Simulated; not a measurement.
# TaCrB4: from a guess to a relaxed structure

Where does this trial cell of TaCrB4 go when cell and atoms are let free?

Program: an electronic-structure code. Level of theory: DFT PBE, scalar-relativistic, plane waves, PAW. These are calculated values, not measurements.

## (1) The starting structure

It takes space group P-6 (No. 174, hexagonal). Conventional cell: a = 4.319 Å, b = 4.319 Å, c = 3.799 Å, α = 90.00°, β = 90.00°, γ = 120.00°. Ta (site symmetry -6) has 9 B at 2.03 to 2.49 Å as nearest neighbours. Around Cr (site symmetry -6) lie 6 B at 2.13 to 2.33 Å. B (site symmetry -6) is surrounded by 3 Ta at 2.49 Å. Around B (site symmetry m) lie 2 B at 1.22 Å.

Coordinates:

```xyz
6
Lattice="4.3193 0.0000 0.0000 -2.1596 3.7406 0.0000 0.0000 0.0000 3.7993" Properties=species:S:1:pos:R:3 pbc="T T T"
Ta    0.0000    2.4937    0.0000
Cr    0.0000    0.0000    1.8996
B     2.1596    1.2469    0.0000
B    -0.1018    3.1931    1.8996
B    -0.5547    2.0560    1.8996
B     0.6565    2.2322    1.8996
```

Recipe of the guess: random cell by space group and Wyckoff sites (P-6, No. 174). The dimensions are guesses.

## (2) A first look at the guess

Contents of input.yaml:

```yaml
crystal:
  lattice:
    - [4.31929557, 0.0, 0.0]
    - [-2.15964779, 3.74061969, 0.0]
    - [0.0, 0.0, 3.79928174]
  atoms:
    - { symbol: Ta, position: [0.33333333, 0.66666667, 0.0] }
    - { symbol: Cr, position: [0.0, 0.0, 0.5], spin: 3.0 }
    - { symbol: B, position: [0.66666667, 0.33333333, 0.0] }
    - { symbol: B, position: [0.40324999, 0.85361937, 0.5] }
    - { symbol: B, position: [0.14638063, 0.54963062, 0.5] }
    - { symbol: B, position: [0.45036938, 0.59675001, 0.5] }
basis:
  ecutwfc: 420
kpoints:
  mp_grid: { grid: [6, 6, 4] }
hamiltonian:
  xc: pbe
scf:
  occupations: { method: gaussian, width: 0.1 }
  lower_state_search: "off"
output:
  forces: true
  stress: true
  eigenvalues: true
  populations: true
magnetization:
  spin_polarized: true
```

The run is started by

```sh
$ dft run input.yaml --threads 4 --pin off --max-ram 8192MiB --backend cpu --events-out ev --progress --plain --runs-dir out
```

Output (excerpt; [...] marks lines left out):

```text
Warning: RAYON_NUM_THREADS=4 ignored (pool sized by the plan → 4); use --threads N
[...]
Pseudopotentials: kind: paw
Pseudopotential: Ta, paw, valence charge 13, recommended cutoff 420 eV (normal), Ta.paw
Pseudopotential: Cr, paw, valence charge 14, recommended cutoff 420 eV (normal), Cr.paw
Pseudopotential: B, paw, valence charge 3, recommended cutoff 420 eV (normal), B.paw
Functional definition: PBE
[...]
Crystal: 6 atoms, lattice volume = 61.384 Å³
Basis set: ecut = 420 eV, 1207 PW (Γ), exchange–correlation on 60×60×54 points (8 copies of the dense FFT grid, shifted against one another)
Bands: 27, of which v1, the nominal top of the filled ones, is band 20 counted from 1 (19 counted from 0)
Symmetry: 6 space group operations
[...]
  atom   3  B     -0.00000000     0.00000000     0.00000000
  atom   4  B     -3.73968226    32.03436220     0.00000000
  atom   5  B    -25.87273033   -19.25584094     0.00000000
  atom   6  B     29.61241259   -12.77852126    -0.00000000
[...]
--- Stress (GPa, compression-positive) ---
       70.874918       0.000000      -0.000000
       -0.000000      70.874918       0.000000
       -0.000000       0.000000      92.245329
  P = ⅓ Tr σ = 77.9984 GPa (779.984 kbar)
--- Band table (eV; the first three rows and the last of 48) ---
[... band rows left out ...]
[...]
--- Löwdin populations: 6 sites ---
  site symbol       q [e]    m [muB]
     0     Ta     12.3257     0.2042
     1     Cr     13.2445     2.4983
     2      B      3.2921     0.0887
     3      B      3.3137    -0.0512
     4      B      3.3137    -0.0512
     5      B      3.3137    -0.0512
  spilling = 0.005043 (of n_electrons = 39.000000)
```

Wall time 4.2 s (4 threads of Arm Neoverse V2, shared host); peak memory 0.43 GiB.

By site:

```tsv
atom	moment in the atom's sphere (μB)	Löwdin electrons
Ta1	0.07	12.33
Cr2	2.03	13.24
B3	0.09	3.29
B4	-0.01	3.31
B5	-0.01	3.31
B6	-0.01	3.31
```

The Löwdin counts miss 0.20 of the 39 electrons, which the atomic orbitals do not span, so they are no charges.

From the probe: pressure 78.0 GPa, largest force 32.25 eV/Å, gap on this mesh none (metal). A guess like this is first relaxed loosely on the coarse mesh.

## (3) Rough relaxation on the coarse mesh

Changes to input.yaml since step 2:

```diff
@@ -28 +28,6 @@
   spin_polarized: true
+relax:
+  adjacent_minimum: "off"
+  f_tol: 0.04
+  max_steps: 70
+  cell: { stress_tol: 0.4 }
```

The run is started by

```sh
$ dft run input.yaml --threads 4 --pin off --max-ram 8192MiB --backend cpu --events-out ev --progress --plain --runs-dir out
```

Output:

```text
Warning: RAYON_NUM_THREADS=4 ignored (pool sized by the plan → 4); use --threads N
Engine: dft, aarch64-unknown-linux-gnu
Pseudopotentials: kind: paw
Pseudopotential: Ta, paw, valence charge 13, recommended cutoff 420 eV (normal), Ta.paw
Pseudopotential: Cr, paw, valence charge 14, recommended cutoff 420 eV (normal), Cr.paw
Pseudopotential: B, paw, valence charge 3, recommended cutoff 420 eV (normal), B.paw
Functional definition: PBE
  parameter kappa = 0.804
  parameter beta = 0.06672455060314922
  exchange = pbe_x(kappa = kappa, mu = beta*pi^2/3)
  correlation = pbe_c(beta = beta)
Crystal: 6 atoms, lattice volume = 61.384 Å³
Basis set: ecut = 420 eV, 1207 PW (Γ), exchange–correlation on 60×60×54 points (8 copies of the dense FFT grid, shifted against one another)
Bands: 27, of which v1, the nominal top of the filled ones, is band 20 counted from 1 (19 counted from 0)
Symmetry: 6 space group operations
Space group: P-6 (ITA 174), of the structure as read, at distance tolerance 3.9e-5 Å
Magnetic group: BNS 174.133 (UNI 1363), of the structure as read, at distance tolerance 3.9e-5 Å
k-points: 24 of 144 (time reversal used)
Non-local potential: Ta, projectors of the file, l = 0: 3, l = 1: 2, l = 2: 2, l = 3: 1
Non-local potential: Cr, projectors of the file, l = 0: 3, l = 1: 2, l = 2: 3, l = 3: 1
Non-local potential: B, projectors of the file, l = 0: 2, l = 1: 2, l = 2: 1
PAW form: soft (Blöchl's): semilocal exchange-correlation on the pseudo side does not see the compensation charge
PAW one-centre angular grid: Ta, 590 points (default); XC on 64 Gauss nodes
PAW one-centre angular grid: Cr, 590 points (default); XC on 64 Gauss nodes
PAW one-centre angular grid: B, 110 points (default); XC on 64 Gauss nodes
Initial density: superposition of atomic densities (chi_scale 0.1, normalization cell, long waves kept (reshape's long-wave potential 0.00 eV rms))
Starting moments: Σ|m| = 3 μB on 1 of 6 sites
Initial wavefunctions: pseudopotential atomic-orbital guess
Functional: x = pbe(κ = 0.804, μ = 0.2195149727645171), c = pbe(β = 0.06672455060314922)
SCF iter   1: F=—  HF=-13950.405416 eV  |F-HF|=—  |Δ(HF+E_count)|=         —  Δρ=2.88e-1 (↑2.88e-1 ↓1.36e-1)  dr2=1.74e2  dr2_m=5.38e0  M=0.329 μB ∫|m|=0.437 μB  β_m=0.30  ethr=3.10e-3  ⟨swp⟩=5.5  Hψ=6443  notcnv=0
preconditioner: auto → Kerker (q_TF=auto, 2.530 Å⁻¹)  [metal: Δε(μ)=0.014 eV  Ē_g=9.812 eV  σ=0.100 eV  W_gap=0.08  n_scr=20 (ndim 8)  ℏωp=21.7 eV  f_vac=0.000  D(μ)=2.97/eV (n_scr^D=26)]
spin=Collinear: Kerker preconditioning applied to the charge; magnetization (m = ρ↑ − ρ↓) channel mixes plain (no charge-response kernel on spin).
SCF iter   2: F=—  HF=-13925.362145 eV  |F-HF|=—  |Δ(HF+E_count)|=    2.50e1  Δρ=8.56e-2 (↑8.56e-2 ↓6.99e-2)  dr2=2.20e1  dr2_m=2.75e-1  M=2.981 μB ∫|m|=3.221 μB  β_m=0.30  ethr=3.10e-3  ⟨swp⟩=4.1  Hψ=3613  notcnv=0  defer=124
SCF iter   3: F=—  HF=-13921.500325 eV  |F-HF|=—  |Δ(HF+E_count)|=    3.86e0  Δρ=4.84e-2 (↑4.84e-2 ↓4.71e-2)  dr2=1.12e1  dr2_m=5.89e-2  M=2.657 μB ∫|m|=2.885 μB  β_m=0.30  ethr=3.10e-3  ⟨swp⟩=3.7  Hψ=3070  notcnv=0  defer=86
SCF iter   4: F=—  HF=-13918.913883 eV  |F-HF|=—  |Δ(HF+E_count)|=    2.59e0  Δρ=4.98e-2 (↑4.98e-2 ↓2.78e-2)  dr2=3.91e0  dr2_m=9.65e-2  M=3.100 μB ∫|m|=3.319 μB  β_m=0.30  ethr=3.10e-3  ⟨swp⟩=3.8  Hψ=2901  notcnv=0  defer=84
SCF iter   5: F=—  HF=-13919.423979 eV  |F-HF|=—  |Δ(HF+E_count)|=   5.10e-1  Δρ=9.94e-2 (↑9.94e-2 ↓2.17e-2)  dr2=1.09e1  dr2_m=9.91e-1  M=1.890 μB ∫|m|=2.218 μB  β_m=0.30  ethr=3.10e-3  ⟨swp⟩=3.6  Hψ=3144  notcnv=0  defer=70
SCF iter   6: F=—  HF=-13918.558059 eV  |F-HF|=—  |Δ(HF+E_count)|=   8.66e-1  Δρ=1.13e-2 (↑1.10e-2 ↓1.13e-2)  dr2=3.94e-1  dr2_m=1.05e-2  M=2.948 μB ∫|m|=3.202 μB  β_m=0.30  ethr=3.10e-3  ⟨swp⟩=3.3  Hψ=2847  notcnv=0  defer=76
SCF iter   7: F=—  HF=-13918.530362 eV  |F-HF|=—  |Δ(HF+E_count)|=   2.77e-2  Δρ=6.74e-3 (↑4.85e-3 ↓6.74e-3)  dr2=4.21e-2  dr2_m=1.34e-2  M=2.868 μB ∫|m|=3.131 μB  β_m=0.30  ethr=1.01e-3  ⟨swp⟩=2.1  Hψ=1830  notcnv=0  defer=71
Mixer restart at iter 7: flushing history
spin-set hold released at iteration 7 (the charge has settled, or the pull on large starting moments outlasts its swing): the magnetisation degrees of freedom join the quasi-Newton model from the next iteration; the mixer history was flushed
SCF iter   8: F=—  HF=-13918.530978 eV  |F-HF|=—  |Δ(HF+E_count)|=   6.16e-4  Δρ=7.49e-3 (↑7.49e-3 ↓4.45e-3)  dr2=1.14e-2  dr2_m=1.78e-2  M=2.812 μB ∫|m|=3.082 μB  β_m=0.63  ethr=1.08e-4  ⟨swp⟩=1.6  Hψ=1267  notcnv=0  defer=71
SCF iter   9: F=—  HF=-13918.536571 eV  |F-HF|=—  |Δ(HF+E_count)|=   5.59e-3  Δρ=4.54e-3 (↑1.65e-3 ↓4.54e-3)  dr2=2.74e-2  dr2_m=2.55e-3  M=2.818 μB ∫|m|=3.093 μB  β_m=0.69  ethr=2.92e-5  ⟨swp⟩=2.0  Hψ=2351  notcnv=0  defer=71
SCF iter  10: F=—  HF=-13918.539014 eV  |F-HF|=—  |Δ(HF+E_count)|=   2.44e-3  Δρ=4.57e-3 (↑4.57e-3 ↓7.60e-4)  dr2=1.41e-2  dr2_m=3.47e-3  M=2.702 μB ∫|m|=2.984 μB  β_m=0.84  ethr=2.92e-5  ⟨swp⟩=1.9  Hψ=1589  notcnv=0  defer=71
SCF iter  11: F=—  HF=-13918.538752 eV  |F-HF|=—  |Δ(HF+E_count)|=   2.62e-4  Δρ=1.49e-3 (↑1.49e-3 ↓5.56e-4)  dr2=7.23e-4  dr2_m=5.63e-4  M=2.684 μB ∫|m|=2.960 μB  β_m=0.92  ethr=2.92e-5  ⟨swp⟩=1.4  Hψ=1384  notcnv=0  defer=71
SCF iter  12: F=—  HF=-13918.538914 eV  |F-HF|=—  |Δ(HF+E_count)|=   1.62e-4  Δρ=2.53e-4 (↑1.01e-4 ↓2.53e-4)  dr2=6.67e-5  dr2_m=9.63e-6  M=2.661 μB ∫|m|=2.933 μB  β_m=0.96  ethr=1.85e-6  ⟨swp⟩=2.2  Hψ=1990  notcnv=0  defer=71
SCF iter  13: F=—  HF=-13918.538893 eV  |F-HF|=—  |Δ(HF+E_count)|=   2.14e-5  Δρ=3.40e-4 (↑3.40e-4 ↓9.79e-5)  dr2=1.44e-4  dr2_m=1.06e-5  M=2.648 μB ∫|m|=2.919 μB  β_m=0.96  ethr=1.71e-7  ⟨swp⟩=2.2  Hψ=1875  notcnv=0  defer=71
SCF iter  14: F=—  HF=-13918.538883 eV  |F-HF|=—  |Δ(HF+E_count)|=   1.02e-5  Δρ=3.74e-5 (↑3.74e-5 ↓1.40e-5)  dr2=1.22e-6  dr2_m=2.30e-7  M=2.648 μB ∫|m|=2.919 μB  β_m=0.96  ethr=1.71e-7  ⟨swp⟩=1.9  Hψ=1338  notcnv=0  defer=71
SCF iter  15: F=—  HF=-13918.538883 eV  |F-HF|=—  |Δ(HF+E_count)|=   7.66e-8  Δρ=1.44e-5 (↑1.44e-5 ↓8.23e-6)  dr2=4.32e-7  dr2_m=1.18e-8  M=2.648 μB ∫|m|=2.919 μB  β_m=0.98  ethr=3.14e-9  ⟨swp⟩=2.1  Hψ=1652  notcnv=0  defer=71
SCF iter  16: F=—  HF=-13918.538883 eV  |F-HF|=—  |Δ(HF+E_count)|=   1.83e-8  Δρ=9.79e-6 (↑9.79e-6 ↓4.07e-6)  dr2=1.56e-7  dr2_m=6.46e-9  M=2.648 μB ∫|m|=2.919 μB  β_m=0.99  ethr=1.11e-9  ⟨swp⟩=1.0  Hψ=1224  notcnv=0  defer=71
SCF iter  17: F=-13918.538883 eV  HF=-13918.538883 eV  |F-HF|=1.03e-9  |Δ(HF+E_count)|=   1.15e-8  Δρ=9.37e-7 (↑9.37e-7 ↓4.93e-7)  dr2=1.50e-9  dr2_m=1.14e-10  M=2.648 μB ∫|m|=2.919 μB  ethr=2.56e-10  ⟨swp⟩=10.1  Hψ=5156  notcnv=0
SCF 1 converged in 17 iterations: F = -13918.538883 eV  dr2 = 1.50e-9
relax step   1: F+E_penalty+E_count = -13918.53888253 eV  Δ(F+E_penalty+E_count) = +0.000e0 eV  max|allowed force component| = 3.203e1 eV/Å  Δτ_max = 0.0000 Å  P = +77.998 GPa  Ω = 61.384 Å³  (17 SCF iters, dr2 threshold 1.00e-7 eV, accepted)
[... from here on, the SCF cycles and remarks between the steps are left out ...]
relax step   2: F+E_penalty+E_count = -13926.24367858 eV  Δ(F+E_penalty+E_count) = -7.705e0 eV  max|allowed force component| = 1.394e1 eV/Å  Δτ_max = 0.1040 Å  P = +30.385 GPa  Ω = 63.295 Å³  energy of the carried Pulay correction = -2.500e-3 eV  (12 SCF iters, dr2 threshold 6.00e-7 eV, accepted)
relax step   3: F+E_penalty+E_count = -13929.25961914 eV  Δ(F+E_penalty+E_count) = -3.016e0 eV  max|allowed force component| = 6.884e0 eV/Å  Δτ_max = 0.1140 Å  P = +12.238 GPa  Ω = 62.421 Å³  energy of the carried Pulay correction = -1.365e-3 eV  (13 SCF iters, dr2 threshold 6.00e-7 eV, accepted)
relax step   4: F+E_penalty+E_count = -13930.61278663 eV  Δ(F+E_penalty+E_count) = -1.353e0 eV  max|allowed force component| = 1.729e0 eV/Å  Δτ_max = 0.1676 Å  P = +6.140 GPa  Ω = 59.474 Å³  energy of the carried Pulay correction = +2.579e-3 eV  (12 SCF iters, dr2 threshold 6.00e-7 eV, accepted)
relax step   5: F+E_penalty+E_count = -13931.13688565 eV  Δ(F+E_penalty+E_count) = -5.241e-1 eV  max|allowed force component| = 9.201e-1 eV/Å  Δτ_max = 0.0644 Å  P = -5.260 GPa  Ω = 61.510 Å³  energy of the carried Pulay correction = -1.663e-4 eV  (15 SCF iters, dr2 threshold 6.00e-7 eV, accepted)
relax step   6: F+E_penalty+E_count = -13931.52312460 eV  Δ(F+E_penalty+E_count) = -3.862e-1 eV  max|allowed force component| = 4.801e-1 eV/Å  Δτ_max = 0.1104 Å  P = +4.817 GPa  Ω = 58.670 Å³  energy of the carried Pulay correction = +3.688e-3 eV  (12 SCF iters, dr2 threshold 6.00e-7 eV, accepted)
relax step   7: F+E_penalty+E_count = -13931.60276436 eV  Δ(F+E_penalty+E_count) = -7.964e-2 eV  max|allowed force component| = 5.189e-2 eV/Å  Δτ_max = 0.0723 Å  P = -1.463 GPa  Ω = 59.557 Å³  energy of the carried Pulay correction = +2.465e-3 eV  (13 SCF iters, dr2 threshold 6.00e-7 eV, accepted)
relax step   8: F+E_penalty+E_count = -13931.60514046 eV  Δ(F+E_penalty+E_count) = -2.376e-3 eV  max|allowed force component| = 4.353e-2 eV/Å  Δτ_max = 0.0090 Å  P = +0.095 GPa  Ω = 59.203 Å³  energy of the carried Pulay correction = +2.950e-3 eV  (11 SCF iters, dr2 threshold 6.00e-7 eV, accepted)
relax step   9: F+E_penalty+E_count = -13931.60555081 eV  Δ(F+E_penalty+E_count) = -4.104e-4 eV  max|allowed force component| = 3.794e-3 eV/Å  Δτ_max = 0.0039 Å  P = +0.078 GPa  Ω = 59.172 Å³  energy of the carried Pulay correction = +2.993e-3 eV  (10 SCF iters, dr2 threshold 4.91e-7 eV, accepted)
relax step  10: F+E_penalty+E_count = -13931.61493706 eV  Δ(F+E_penalty+E_count) = -9.386e-3 eV  max|allowed force component| = 3.338e-3 eV/Å  Δτ_max = 0.0000 Å  P = +0.240 GPa  Ω = 59.172 Å³  stress off target by 7.84e-1 GPa  SCF on the basis re-selected at this cell (its energy is not comparable with the rows above)  (6 SCF iters)
relax step  11: F+E_penalty+E_count = -13931.61525283 eV  Δ(F+E_penalty+E_count) = -3.158e-4 eV  max|allowed force component| = 1.985e-3 eV/Å  Δτ_max = 0.0020 Å  P = +0.017 GPa  Ω = 59.286 Å³  energy of the carried Pulay correction = -1.355e-4 eV  (11 SCF iters, dr2 threshold 6.00e-7 eV, accepted)
relax step  12: F+E_penalty+E_count = -13931.61537371 eV  Δ(F+E_penalty+E_count) = -1.209e-4 eV  max|allowed force component| = 1.951e-3 eV/Å  Δτ_max = 0.0000 Å  P = +0.019 GPa  Ω = 59.286 Å³  stress off target by 6.52e-2 GPa  SCF on the basis re-selected at this cell (its energy is not comparable with the rows above)  (4 SCF iters)
basis re-selected at this cell: Δ(F+E_penalty+E_count) = -1.209e-4 eV, ΔP = +0.002 GPa vs the last step (what re-selecting the basis moved, of the pressure what is left beyond the Pulay correction that the steps carried, after the strain that the cell walked since its last selection, with what the two solves' SCF thresholds leave and, on support functions, any second-order correction that the steps lacked; it is no measure of the basis error at this ecutwfc). This SCF's stress stands 6.52e-2 GPa from its target on what of the cell is left free (relax.cell.stress_tol is 4.00e-1 GPa) and its largest allowed force component is 1.95e-3 eV/Å (relax.f_tol is 4.00e-2 eV/Å): within both
SCF converged after 4 iterations
Magnetization: -0.0000 μB (19.5000 up, 19.5000 down)
Absolute magnetization: 0.0000 μB (∫|ρ↑−ρ↓|, with the PAW one-centre terms)
Spin contamination: 0.0000 ħ² per cell (⟨S²⟩ above its minimum at these occupations)
Per-site moments (μB) at R_I (Å): [(-5.5138717507553425e-6, 0.9539892599558252), (-1.560126307028998e-5, 0.826530643692442), (-4.5244451023686946e-6, 0.9539892599558252), (6.256793288141464e-7, 0.7841808359470307), (6.256793289564247e-7, 0.7841808359470304), (6.256793289126212e-7, 0.7841808359470304)]
Free energy (F): -13931.615374 eV
Harris-Foulkes:  -13931.615374 eV  (|F-HF|=1.83e-8)
Internal energy: -13931.599570 eV  (E = F + TS)
E sigma→0 (E₀):  -13931.607472 eV
Entropy (-TS):   -0.015803 eV (-2.634 meV/atom)
Fermi energy:    14.198085 eV
--- Per-component energies (eV) ---
  E_band       = -288.344844
  E_kinetic    = 899.927005
  E_local      = -2454.001667  (includes V_loc(G=0)·N_el)
  E_nonlocal   = 142.477573
  E_hartree    = 1011.531414
  E_xc         = -486.485481
  E_vxc        = -534.706546  (∫ρ·V_xc dr)
  E_paw        = -9907.004832  (= ΣΔE_a)
  E_vpaw       = -365.103491  (= ΣTr[D̂ρ^β])
  E_aug_tail   = 0.000537  (compensation charges beyond the density's cutoff)
  E_ewald      = -3138.044119
  E_smearing   = -0.015803  (= −TS)
  E_closure    = 0.000000  (closes the sum)
  Σ components = -13931.615374   (vs F -13931.615374, Δ=0.00e0)
--- Forces (eV/Å), atoms counted from 1 ---
  atom   1  Ta     0.00000000     0.00000000    -0.00000000
  atom   2  Cr     0.00000000     0.00000000     0.00000000
  atom   3  B      0.00000000    -0.00000000     0.00000000
  atom   4  B      0.00021154    -0.00195096     0.00000000
  atom   5  B      0.00158381     0.00115868    -0.00000000
  atom   6  B     -0.00179535     0.00079228    -0.00000000
  max |Σ_I F_I| component: 6.48e-17 eV/Å
--- Stress (GPa, compression-positive) ---
       -0.004052       0.000000       0.000000
       -0.000000      -0.004052       0.000000
        0.000000       0.000000       0.065245
  P = ⅓ Tr σ = 0.0190 GPa (0.190 kbar)
--- Band table (eV; the first three rows and the last of 48) ---
  k-point 0 ↑: bands = ["-57.1224", "-53.3598", "-28.5799", "-28.5799", "-28.5067", "-19.9946", "-19.8861", "-19.8861", "1.0224", "6.8161", "8.9695", "9.0567", "9.3600", "9.3600", "11.1883", "11.1883", "12.8773", "12.8773", "13.6193", "13.6193", "14.2689", "14.2689", "14.7302", "17.9836", "19.2296", "19.2296", "19.7570"]
[... 3 lines left out ...]
--- Relaxed structure (10 steps of the walk, 10 accepted, 2 SCFs on fresh bases) ---
  F+E_penalty+E_count = -13931.61537371 eV   max|allowed force component| = 1.951e-3 eV/Å   (the final SCF, on the basis selected at the relaxed cell)
  cell:  # Å, volume = 59.2860 Å³
    - [4.005716043923691, 2.677174019990099e-9, -8.04799012320756e-18]
    - [-2.0028580242803464, 3.4690518530462318, 4.023995066261931e-18]
    - [-7.079066811605948e-18, -1.0623245304994216e-32, 4.2663961183134775]
  atoms:
    - { symbol: Ta, position: [0.33333333333333337, 0.6666666666666665, 2.5710744569996646e-33] }
    - { symbol: Cr, position: [9.71701341960965e-19, 3.014394279490139e-18, 0.49999999999999994] }
    - { symbol: B, position: [0.6666666666666666, 0.33333333333333326, -3.851859888774472e-34] }
    - { symbol: B, position: [0.5084699131558111, 1.0169447143599093, 0.49999999999999994] }
    - { symbol: B, position: [-0.016944714359909796, 0.4915251987959013, 0.49999999999999994] }
    - { symbol: B, position: [0.5084748012040986, 0.49153008684418875, 0.49999999999999994] }
--- Löwdin populations: 6 sites ---
  site symbol       q [e]    m [muB]
     0     Ta     12.1939    -0.0000
     1     Cr     13.5116    -0.0000
     2      B      3.3626    -0.0000
     3      B      3.2742     0.0000
     4      B      3.2742     0.0000
     5      B      3.2742     0.0000
  spilling = 0.002807 (of n_electrons = 39.000000)
```

Run time: 38 s. Hardware: 4 threads of Arm Neoverse V2, shared host; peak memory 0.47 GiB.

Relaxation path:

| step | energy from step 1 (eV/cell) | largest force component (eV/Å) | pressure (GPa) | volume (Å³) |
| --- | --- | --- | --- | --- |
| 1 | 0.0000 | 32.0344 | 78.00 | 61.38 |
| 2 | -7.7048 | 13.9442 | 30.39 | 63.30 |
| 3 | -10.7207 | 6.8842 | 12.24 | 62.42 |
| 4 | -12.0739 | 1.7289 | 6.14 | 59.47 |
| 5 | -12.5980 | 0.9201 | -5.26 | 61.51 |
| 6 | -12.9842 | 0.4801 | 4.82 | 58.67 |
| 7 | -13.0639 | 0.0519 | -1.46 | 59.56 |
| 8 | -13.0663 | 0.0435 | 0.09 | 59.20 |
| 9 | -13.0667 | 0.0038 | 0.08 | 59.17 |
| 10 | -13.0761 | 0.0033 | 0.24 | 59.17 |
| 11 | -13.0764 | 0.0020 | 0.02 | 59.29 |
| 12 | -13.0765 | 0.0020 | 0.02 | 59.29 |

Step 1 is the start. Steps 10, 12 each repeat the geometry before them on a plane-wave basis chosen anew, so the energy can jump there without any move.

|  | before | after | change |
| --- | --- | --- | --- |
| a (Å) | 4.319 | 4.006 | -7.3 % |
| b (Å) | 4.319 | 4.006 | -7.3 % |
| c (Å) | 3.799 | 4.266 | +12.3 % |
| volume (Å³/atom) | 10.23 | 9.88 | -3.4 % |
| shortest distance (Å) | 1.224 | 1.901 | +55.3 % |
| space group (0.01 Å) | P-6 | P-6m2 | changed |

By site:

```tsv
atom	Löwdin electrons
Ta1	12.19
Cr2	13.51
B3	3.36
B4	3.27
B5	3.27
B6	3.27
```

(Continued in part 2 of 3.)
